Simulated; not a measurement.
# YC2: the cost of one run

Program: an electronic-structure code. Level of theory: DFT PBE, scalar-relativistic, plane waves, PAW. These are calculated values, not measurements.

1 further run of the same task is left out (set aside as unsound or not needed).

## 1. Starting point

It takes space group I4/mmm (No. 139, tetragonal). The conventional cell has a = 3.677 Å, b = 3.677 Å, c = 6.188 Å, α = 90.00°, β = 90.00°, γ = 90.00°. Y (site symmetry 4/mmm) is surrounded by 10 C at 2.44 to 2.68 Å. C (site symmetry 4mm) has 1 C at 1.30 Å as nearest neighbours.

Coordinates:

```xyz
3
Lattice="-1.8386 1.8385 3.0941 1.8385 -1.8385 3.0941 1.8385 1.8385 -3.0941" Properties=species:S:1:pos:R:3 pbc="T T T"
Y     0.0000    0.0000    0.0000
C     0.0000    0.0000    2.4450
C     0.0000    0.0000    3.7432
```

The structure comes from the Crystallography Open Database.

## 2. A distortion of lower symmetry

Against the listed cell: strain xx, yy, zz, yz, xz, xy = -3.3, -3.2, -2.1, -1.7, -2.0, +1.1 %; atoms moved by 0.15 Å root mean square, at most 0.17 Å.

input.yaml reads:

```yaml
crystal:
  lattice:
    - [-1.8186716815, 1.7051586015, 3.034492009]
    - [1.6949076815, -1.8128332815, 3.024931549]
    - [1.8601493695, 1.8543109695, -3.098473549]
  atoms:
    - { symbol: "Y", position: [0.0392179213, -0.0011807624, 0.0125887248] }
    - { symbol: C, position: [0.362815925, 0.3632782458, -0.0088167306] }
    - { symbol: C, position: [0.5979618182, 0.6379009006, -0.0037747138] }
basis:
  ecutwfc: 420
kpoints:
  mp_grid: { grid: [12, 12, 14] }
hamiltonian:
  xc: pbe
scf:
  occupations: { method: gaussian, width: 0.1 }
output:
  forces: true
  stress: true
  eigenvalues: true
```

**Question.** How long does this run take on 1 thread of an Arm CPU, shared host, and how much memory does it need?

About 40 s, with a peak of 0.83 GiB.
